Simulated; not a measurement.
# Os³⁺ in [Xe] 4f14 5d4.5 6s0.5: an all-electron calculation

Aim: the levels, the sizes of the orbitals and the parts of the energy of the osmium ion Os3+.

The numbers are computed with a radial shooting solver on a logarithmic mesh, Libxc functionals (scalar-relativistic Kohn-Sham, XLYP, spin-polarised, spherical densities, point nucleus; open shells are filled with parallel spins first), except any that are marked as measured or tabulated.

**1. Starting point**

```
element       : osmium (Z = 76)
charge        : +3
electrons     : 73
configuration : [Xe] 4f14 5d4.5 6s0.5
```

In the logs a row gives level, spin channel, occupation and eigenvalue; Etot, Ekin, Encl (electron-nucleus), Eh (Hartree) and Exc are energies, all in hartree; err is the last residual, it the number of iterations.

**2. Self-consistent calculation**

Input:

```text
Z 76
configuration [Xe] 4f14 5d4.5 6s0.5 6p0 7s0 5f0 6d0
relativity scalar-relativistic
functional xlyp
spin polarised
nucleus point
c 137.035999084
```

On the command line:

```
python run_ks.py task.json out
```

This one command runs every case of the session in turn.

Log:

```text
1s      1   1.0000       -2716.71645611
2s      1   1.0000        -474.13237499
2p      1   3.0000        -412.96110942
3s      1   1.0000        -111.24469531
3p      1   3.0000         -93.28885989
3d      1   5.0000         -73.24580125
4s      1   1.0000         -24.41282657
4p      1   3.0000         -18.52435339
4d      1   5.0000         -11.22016470
4f      1   7.0000          -3.10666380
5s      1   1.0000          -4.58287393
5p      1   3.0000          -3.08093713
5d      1   4.5000          -1.37418156
6s      1   0.5000          -1.17764301
6p      1   0.0000          -0.85336180
7s      1   0.0000          -0.50419646
5f      1   0.0000          -0.39691845
6d      1   0.0000          -0.49420417
1s      2   1.0000       -2716.71617173
2s      2   1.0000        -474.12132176
2p      2   3.0000        -412.95214554
3s      2   1.0000        -111.24079649
3p      2   3.0000         -93.28446493
3d      2   5.0000         -73.23802230
4s      2   1.0000         -24.40179359
4p      2   3.0000         -18.51397156
4d      2   5.0000         -11.20803683
4f      2   7.0000          -3.08647117
5s      2   1.0000          -4.49867691
5p      2   3.0000          -2.97653613
5d      2   0.0000          -1.26154649
6s      2   0.0000          -1.11480495
6p      2   0.0000          -0.80899263
7s      2   0.0000          -0.47069881
5f      2   0.0000          -0.35925900
6d      2   0.0000          -0.45832596
Etot -17253.835471584844
Ekin 19129.610652816613
Encl -42677.65459600199
Eh 6633.469518014688
Exc -339.26104641415645
err 3.81267412827305e-09
it 16
```

Residual by iteration: 2.0e+01, 8.9e+00, 1.1e+00, 1.4e+00, 1.7e-01, 6.7e-02, 4.3e-02, 3.4e-03, 1.7e-04, 9.2e-05, 1.9e-05, 8.7e-07, 4.4e-08, 1.9e-08, 3.8e-09, 3.8e-09.

**3. Radial structure**

From the orbitals of this run (lengths in bohr):

```csv
level,occupation,energy (eV),<r>,outermost maximum (interpolated),90 % within,nodes
1s up,1,-73926,0.01773,0.0110,0.0323,0
1s down,1,-73926,0.01773,0.0110,0.0323,0
2s up,1,-12901.8,0.07488,0.0634,0.116,1
2s down,1,-12901.5,0.07488,0.0634,0.116,1
2p up,3,-11237.2,0.06727,0.0522,0.110,0
2p down,3,-11237.0,0.06727,0.0522,0.110,0
3s up,1,-3027.1,0.1939,0.179,0.284,2
3s down,1,-3027.0,0.1939,0.179,0.284,2
3p up,3,-2538.5,0.1945,0.177,0.291,1
3p down,3,-2538.4,0.1945,0.177,0.291,1
3d up,5,-1993.1,0.1762,0.144,0.273,0
3d down,5,-1992.9,0.1762,0.144,0.273,0
4s up,1,-664.31,0.4317,0.405,0.619,3
4s down,1,-664.01,0.4318,0.405,0.619,3
4p up,3,-504.07,0.4594,0.425,0.667,2
4p down,3,-503.79,0.4594,0.425,0.667,2
4d up,5,-305.32,0.4891,0.434,0.732,1
4d down,5,-304.99,0.4889,0.435,0.731,1
5s up,1,-124.71,1.004,0.914,1.44,4
5s down,1,-122.42,0.9981,0.910,1.43,4
4f up,7,-84.537,0.5573,0.405,0.911,0
4f down,7,-83.987,0.5539,0.405,0.903,0
5p up,3,-83.837,1.159,1.03,1.68,3
5p down,3,-80.996,1.153,1.02,1.67,3
5d up,4.5,-37.393,1.588,1.32,2.39,2
5d down,0,-34.328,1.616,1.31,2.46,2
6s up,0.5,-32.045,2.411,2.20,3.43,5
6s down,0,-30.335,2.463,2.25,3.50,5
6p up,0,-23.221,2.915,2.65,4.17,4
6d up,0,-13.448,4.156,3.87,5.95,3
```

The radial density on a logarithmic grid:

```csv
r (bohr),4πr²ρ (e/bohr)
0.000887,7.278
0.00139,14.19
0.00217,26.49
0.00338,45.78
0.00528,72.00
0.00827,96.62
0.0129,104.2
0.0203,93.94
0.0315,103.5
0.0492,138.8
0.0771,121.1
0.121,117.7
0.187,114.7
0.293,68.46
0.459,76.08
0.718,29.78
1.11,15.18
1.75,4.822
2.73,0.7554
4.28,0.03366
```

Electron localisation function: r (bohr), ELF and a bar.

```
 0.000660  1.00 ##############################
  0.00103  1.00 ##############################
  0.00162  1.00 ##############################
  0.00251  1.00 ##############################
  0.00393  1.00 ##############################
  0.00615  0.99 ##############################
  0.00963  0.97 #############################
   0.0149  0.77 #######################
   0.0234  0.35 ##########
   0.0366  0.53 ################
   0.0573  0.73 ######################
   0.0890  0.37 ###########
    0.139  0.63 ###################
    0.218  0.49 ###############
    0.341  0.51 ###############
    0.530  0.64 ###################
    0.829  0.36 ###########
     1.30  0.64 ###################
     2.03  0.39 ############
     3.15  0.15 ####
```

Radial Coulomb (F) and exchange (G) integrals, eV:

```csv
integral,shells,value
F0,"6s, 6s",10.148
F0,"6s, 5d",11.695
G2,"6s, 5d",3.006
F0,"6s, 5p",12.382
G1,"6s, 5p",1.105
F0,"6s, 4f",13.276
G3,"6s, 4f",0.471
F0,"5d, 5d",15.473
F2,"5d, 5d",8.126
F4,"5d, 5d",5.401
```

X-ray form factor f at sin θ/λ (1/Å): 0.05: 72.31, 0.15: 67.51, 0.25: 60.60, 0.4: 50.62, 0.6: 40.28, 1: 26.71, 1.5: 17.99.

**4. Results**

```
                        quantity                   value
                    total energy     -17253.8355 hartree
exchange-correlation share of it                  1.97 %
                            −T/E                  1.1087
          highest occupied level       6s up, -32.045 eV
    most extended occupied level  6s up, <r> = 2.41 bohr
 radius at density 0.001 e/bohr³               3.54 bohr
    maxima of the radial density                       4
```

What this shows: The radial density shows 4 maxima for 6 occupied principal shells; where shells overlap, one shows as a shoulder or not at all. Relativity lifts −T/E to 1.109. This is not the tabulated ground configuration, so its levels and sizes aren't those of the ground state, and no measured value stands beside it.

The run behind this took 0.49 s of wall time on one thread (processor not recorded).
